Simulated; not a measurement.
# KMgH₃: a line through a two-coordinate scan

One line of a two-coordinate grid on KMgH3 (Pm-3m, No. 221; 5 atoms in the cell): amplitude of mode 10 (633 cm⁻¹) is varied, at equal normal strain along x and y = 2.67 %.

Method: DFT PBEsol, scalar-relativistic, plane waves, PAW.

## Step 1: The system as given

It takes space group Pm-3m (No. 221, cubic). The conventional cell has a = 3.975 Å, b = 3.975 Å, c = 3.975 Å, α = 90.00°, β = 90.00°, γ = 90.00°. K (site symmetry m-3m) is surrounded by 12 H at 2.81 Å. Mg (site symmetry m-3m) is surrounded by 6 H at 1.99 Å. Around H (site symmetry 4/mmm) lie 2 Mg at 1.99 Å and 4 K at 2.81 Å.

Structure file:

```xyz
5
Lattice="3.9752 0.0000 0.0000 0.0000 3.9752 0.0000 0.0000 0.0000 3.9752" Properties=species:S:1:pos:R:3 pbc="T T T"
K     0.0000    0.0000    0.0000
Mg    1.9876    1.9876    1.9876
H     0.0000    1.9876    1.9876
H     1.9876    0.0000    1.9876
H     1.9876    1.9876    0.0000
```

It is the result of an earlier relaxation at this level (volume 12.56 Å³/atom; gap on the mesh: 2.37 eV).

## Step 2: What is varied

The energy is mapped over a normal mode and a strain (zone-centre modes of the cell shown) (x along [1 0 0], y along [0 1 0], z along [0 0 1] of the conventional cell).

First coordinate, amplitude of mode 10 (633 cm⁻¹), largest displacement in the unstrained cell: 11 values from −0.225 Å. Second coordinate, equal normal strain along x and y: 7 values from −4.00 %.

Nothing else is relaxed (the pattern is fixed in fractional coordinates). Energies count from the relaxed high-symmetry cell. Points are written as (first, second).

The modes come from a phonon run on the reference cell, made beforehand.

Displacement patterns for an amplitude of 1 (Å):

| atom | x1 | y1 | z1 |
| --- | --- | --- | --- |
| K1 | 0.000 | 0.000 | 0.000 |
| Mg2 | 0.000 | 0.000 | 0.000 |
| H3 | 0.000 | 0.000 | 0.000 |
| H4 | 1.000 | 0.000 | 0.000 |
| H5 | -1.000 | 0.000 | 0.000 |

## Step 3: The run at (−0.225 Å, 2.67 %)

Contents of input.yaml:

```yaml
crystal:
  lattice:
    - [4.081315303, 0.0, 0.0]
    - [0.0, 4.081315303, 0.0]
    - [0.0, 0.0, 3.9751780491]
  atoms:
    - { symbol: K, position: [0.0, 0.0, 0.0] }
    - { symbol: Mg, position: [0.5, 0.5, 0.5] }
    - { symbol: H, position: [0.0, 0.5, 0.5] }
    - { symbol: H, position: [0.4433987617, 0.0, 0.5] }
    - { symbol: H, position: [0.5566012383, 0.5, 0.0] }
basis:
  ecutwfc: 520.0
kpoints:
  mp_grid: { grid: [8, 8, 8] }
hamiltonian:
  xc: pbesol
scf:
  occupations: { method: gaussian, width: 0.05 }
output:
  forces: true
  stress: true
  eigenvalues: true
```

The run is started by

```
$ dft run input.yaml --threads 1 --pin off --max-ram 2048MiB --backend cpu --events-out ev --progress --plain --runs-dir out
```

Further runs follow: the other points of the line.

What does the calculation give? Wanted: for each run, amplitude of mode 10; energy; slope; pressure; largest force on an atom.

The runs gave:

| amplitude of mode 10 (633 cm⁻¹), largest displacement in the unstrained cell (Å) | step | energy (meV) | slope (meV per Å) | pressure (GPa) | band gap on the k-mesh (eV) | largest force on an atom (eV/Å) |
| --- | --- | --- | --- | --- | --- | --- |
| −0.225 | 3 | 97 | −677 | −1.637 | 2.085 | 0.34 |
| −0.180 | 4 | 70 | −533 | −1.658 | 2.125 | 0.27 |
| −0.135 | 5 | 49 | −395 | −1.675 | 2.156 | 0.20 |
| −0.090 | 6 | 35 | −261 | −1.686 | 2.179 | 0.13 |
| −0.045 | 7 | 26 | −130 | −1.692 | 2.192 | 0.07 |
| 0.000 | – | 23 | 0 | −1.694 | 2.197 | 0.00 |
| 0.045 | – | 26 | 130 | −1.692 | 2.192 | 0.07 |
| 0.090 | – | 35 | 261 | −1.686 | 2.179 | 0.13 |
| 0.135 | – | 49 | 395 | −1.675 | 2.156 | 0.20 |
| 0.180 | – | 70 | 533 | −1.658 | 2.125 | 0.27 |
| 0.225 | – | 97 | 677 | −1.637 | 2.085 | 0.34 |

Energies count from the relaxed high-symmetry cell. Rows without a step come from runs not printed here or follow by symmetry. Slopes come from the forces and the stress, not from differences of energies.

What this shows: The lowest point of the line is at 0.000 Å, 23 meV from the zero. Energies and slopes round the minimum, fitted together, put the minimum at 0.0000 Å, with a curvature of about 2900 meV per Å². The highest point, at −0.225 Å, lies 74 meV above the lowest. This is one cut through a surface in two coordinates; the map's lowest point lies off it. With the other coordinates free, the energies away from the reference would be the same or lower.

Time and hardware: 7 timed runs behind this (inputs of 5 atoms) took 5.3 s to 4.3 min of wall time each (median 6.8 s), on one thread of Intel Xeon 6975P-C (Granite Rapids). Of these: PBEsol cell relaxation, 5.3 s; PBEsol single point (5 runs), 6.6 to 7.6 s each. Each time covers all that its run computed. The hosts were shared, and the program was a development build.
